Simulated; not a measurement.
# A workflow on CH3F (fluoromethane)

Wanted: the energy (singlet CH3F, HF/def2-SV(P)), then a single-point energy (doublet F, UHF/def2-SV(P)), then a single-point energy (doublet F, UHF/def2-SV(P)), then a single-point energy (doublet CH3, UHF/def2-SV(P)), then the energy (doublet CH3, UHF/def2-SV(P)) of CH3F and its partners. 

The calculation is run with an electronic-structure code.

### Step 1. The molecule

The species is CH3F (5 atoms), typed as a singlet with charge 0. SMILES: `CF`. The coordinates come from a PBE0-D4/def2-TZVP relaxation.

Bond lengths: C1–F2 1.376 Å, C1–H3 1.092 Å, C1–H4 1.092 Å, C1–H5 1.092 Å. Angles: F2–C1–H3 109.1°, F2–C1–H4 109.1°, F2–C1–H5 109.1°, H3–C1–H4 109.9°, H3–C1–H5 109.9°, H4–C1–H5 109.9°.

### Step 2. A single-point energy at HF/def2-SV(P) (run 1)

in.yaml reads:

```yaml
crystal:
  periodic: [false, false, false]
  atoms:
    - {symbol: C, position_ang: [-0.050700, 0.032900, 0.007800]}
    - {symbol: F, position_ang: [1.094100, -0.710500, -0.168600]}
    - {symbol: H, position_ang: [-0.918700, -0.626900, -0.058000]}
    - {symbol: H, position_ang: [-0.104800, 0.796000, -0.772000]}
    - {symbol: H, position_ang: [-0.019800, 0.508500, 0.990700]}
basis:
  gaussian: {orbitals: def2-SV_P_.json}
hamiltonian: {xc: hf}
```

The basis set def2-SV(P) is read from a file made from the Basis Set Exchange's data (not shown).

Started as:

```sh
$ dft run in.yaml --threads 1 --pin off --max-ram 2610MiB --events-out events.jsonl --progress --plain --runs-dir runs
```

The program printed:

```text
Warning: RAYON_NUM_THREADS=1 ignored (pool sized by the plan → 1); use --threads N
Functional definition: HF
  name "HF"
  exchange = exact_x
  correlation = 0
368 factors; integrals over basis functions are off by at most 1.4e-3 eV
mean field evaluation 1: about -3779.3733 eV, gradient 1.9e1 eV
mean field evaluation 2: about -3779.3748 eV, gradient 1.9e1 eV
mean field evaluation 4: about -3780.2037 eV, gradient 2.1e0 eV
mean field evaluation 8: about -3780.2138 eV, gradient 1.4e-4 eV
mean field -3780.21378699 eV, -138.9202943509 hartree, gradient 1.1e-5 eV, S^2 0.000000; 0 other end points of the search recorded, 0 dependent functions left out
reference -3780.21378699 eV, -138.9202943509 hartree; 9, 9 occupied and 25, 25 virtual orbitals, 368 factors
Total energy: -3780.21378699 eV, -138.9202943509 hartree
```

It took 0.25 s on 1 thread of Arm Neoverse N1, shared host.

### Step 3. The F atom: the energy at UHF/def2-SV(P) (run 2)

input.yaml reads:

```yaml
crystal:
  periodic: [false, false, false]
  atoms:
    - {symbol: F, position_ang: [1.094100, -0.710500, -0.168600]}
basis:
  gaussian: {orbitals: def2-SV_P_.json}
magnetization: {spin_polarized: true, initial_magnetization: 1}
hamiltonian: {xc: hf}
```

The basis set def2-SV(P) is read from a file made from the Basis Set Exchange's data (not shown).

Run the same way, it converges to -99.28405 Eh (log not shown).

### Step 4. F among ghost functions: the energy at UHF/def2-SV(P) (with ghost functions) (run 3)

run.yaml reads:

```yaml
basis:
  gaussian:
    orbitals: def2-SV_P_.json
    ghost_atoms: [{symbol: C, position_ang: [-0.050700, 0.032900, 0.007800]}, {symbol: H, position_ang: [-0.918700, -0.626900, -0.058000]}, {symbol: H, position_ang: [-0.104800, 0.796000, -0.772000]}, {symbol: H, position_ang: [-0.019800, 0.508500, 0.990700]}]
crystal:
  periodic: [false, false, false]
  atoms:
    - symbol: F
      position_ang: [1.094100, -0.710500, -0.168600]
magnetization:
  spin_polarized: true
  initial_magnetization: 1
hamiltonian:
  xc: hf
```

The basis set def2-SV(P) is read from a file made from the Basis Set Exchange's data (not shown).

Started as:

```sh
$ dft run run.yaml --threads 1 --pin off --max-ram 2610MiB --events-out events.jsonl --progress --plain --runs-dir runs
```

The program printed (excerpt; [...] marks lines left out):

```text
Warning: RAYON_NUM_THREADS=1 ignored (pool sized by the plan → 1); use --threads N
[... 2 set-up lines as earlier in the session ...]
[...]
301 factors; integrals over basis functions are off by at most 2.0e-3 eV
[...]
mean field -2701.73253700 eV, -99.2868394345 hartree, gradient 7.2e-6 eV, S^2 0.752844; 3 other end points of the search recorded, 0 dependent functions left out
reference -2701.73253700 eV, -99.2868394345 hartree; 5, 4 occupied and 29, 30 virtual orbitals, 301 factors
Total energy: -2701.73253700 eV, -99.2868394345 hartree
```

Wall time 0.85 s (1 thread of Arm Neoverse N1, shared host).

### Step 5. CH3: the energy at UHF/def2-SV(P) (run 4)

input.yaml reads:

```yaml
crystal:
  periodic: [false, false, false]
  atoms:
    - {symbol: C, position_ang: [-0.050700, 0.032900, 0.007800]}
    - {symbol: H, position_ang: [-0.918700, -0.626900, -0.058000]}
    - {symbol: H, position_ang: [-0.104800, 0.796000, -0.772000]}
    - {symbol: H, position_ang: [-0.019800, 0.508500, 0.990700]}
basis:
  gaussian:
    orbitals: def2-SV_P_.json
magnetization:
  spin_polarized: true
  initial_magnetization: 1
hamiltonian:
  xc: hf
```

The basis set def2-SV(P) is read from a file made from the Basis Set Exchange's data (not shown).

Started as:

```sh
$ dft run input.yaml --threads 1 --pin off --max-ram 2610MiB --events-out events.jsonl --progress --plain --runs-dir runs
```

The program printed:

```text
Warning: RAYON_NUM_THREADS=1 ignored (pool sized by the plan → 1); use --threads N
[... 4 set-up lines as earlier in the session ...]
240 factors; integrals over basis functions are off by at most 5.6e-4 eV
mean field evaluation 1: about -1074.5818 eV, gradient 9.8e0 eV
mean field evaluation 2: about -1074.5815 eV, gradient 9.8e0 eV
mean field evaluation 4: about -1075.2186 eV, gradient 1.1e0 eV
mean field evaluation 8: about -1075.2323 eV, gradient 3.3e-4 eV
mean field -1075.23226953 eV, -39.5140570868 hartree, gradient 2.6e-5 eV, S^2 0.757678; 0 other end points of the search recorded, 0 dependent functions left out
reference -1075.23226953 eV, -39.5140570868 hartree; 5, 4 occupied and 15, 16 virtual orbitals, 240 factors
Total energy: -1075.23226953 eV, -39.5140570868 hartree
```

Run time: 0.14 s. Hardware: 1 thread of Arm Neoverse N1, shared host.

### Step 6. CH3 among ghost functions: a single-point energy at UHF/def2-SV(P) (with ghost functions) (run 5)

molecule.yaml reads:

```yaml
crystal:
  periodic: [false, false, false]
  atoms:
    - {symbol: C, position_ang: [-0.050700, 0.032900, 0.007800]}
    - {symbol: H, position_ang: [-0.918700, -0.626900, -0.058000]}
    - {symbol: H, position_ang: [-0.104800, 0.796000, -0.772000]}
    - {symbol: H, position_ang: [-0.019800, 0.508500, 0.990700]}
basis:
  gaussian:
    orbitals: def2-SV_P_.json
    ghost_atoms: [{symbol: F, position_ang: [1.094100, -0.710500, -0.168600]}]
magnetization:
  spin_polarized: true
  initial_magnetization: 1
hamiltonian:
  xc: hf
```

The basis set def2-SV(P) is read from a file made from the Basis Set Exchange's data (not shown).

Started as:

```sh
$ dft run molecule.yaml --threads 1 --pin off --max-ram 2610MiB --events-out events.jsonl --progress --plain --runs-dir runs
```

The program printed:

```text
Warning: RAYON_NUM_THREADS=1 ignored (pool sized by the plan → 1); use --threads N
[... 4 set-up lines as earlier in the session ...]
318 factors; integrals over basis functions are off by at most 7.5e-4 eV
mean field evaluation 1: about -1074.5844 eV, gradient 9.7e0 eV
mean field evaluation 2: about -1074.5842 eV, gradient 9.7e0 eV
mean field evaluation 4: about -1075.2311 eV, gradient 1.1e0 eV
mean field evaluation 8: about -1075.2469 eV, gradient 3.7e-4 eV
mean field -1075.24693816 eV, -39.5145961488 hartree, gradient 7.7e-6 eV, S^2 0.758256; 0 other end points of the search recorded, 0 dependent functions left out
reference -1075.24693816 eV, -39.5145961488 hartree; 5, 4 occupied and 29, 30 virtual orbitals, 318 factors
Total energy: -1075.24693816 eV, -39.5145961488 hartree
```

Wall time 0.22 s (1 thread of Arm Neoverse N1, shared host).

### Step 7. Outcome

| quantity | value |
| --- | --- |
| run 1, HF/def2-SV(P): total energy | -138.92029 Eh |
| F atom: total energy | -99.28405 Eh |
| F atom: ⟨S²⟩ | 0.752 |
| F among ghost functions: total energy | -99.28684 Eh |
| F among ghost functions: ⟨S²⟩ | 0.753 |
| CH3: total energy | -39.51406 Eh |
| CH3: ⟨S²⟩ | 0.758 |
| CH3 among ghost functions: total energy | -39.51460 Eh |
| CH3 among ghost functions: ⟨S²⟩ | 0.758 |
| interaction energy of the rigid parts F and CH3 (parts in their own basis) | -3.325 eV |
| interaction energy of the rigid parts F and CH3 (parts in the whole basis, counterpoise) | -3.234 eV |

What this shows: The interaction energy of the rigid parts F and CH3 (parts in their own basis) is −3.32 eV (−321 kJ/mol): the parts attract. The interaction energy of the rigid parts F and CH3 (parts in the whole basis, counterpoise) is −3.23 eV (−312 kJ/mol): the parts attract. The basis-set superposition error is 8.7 kJ/mol.
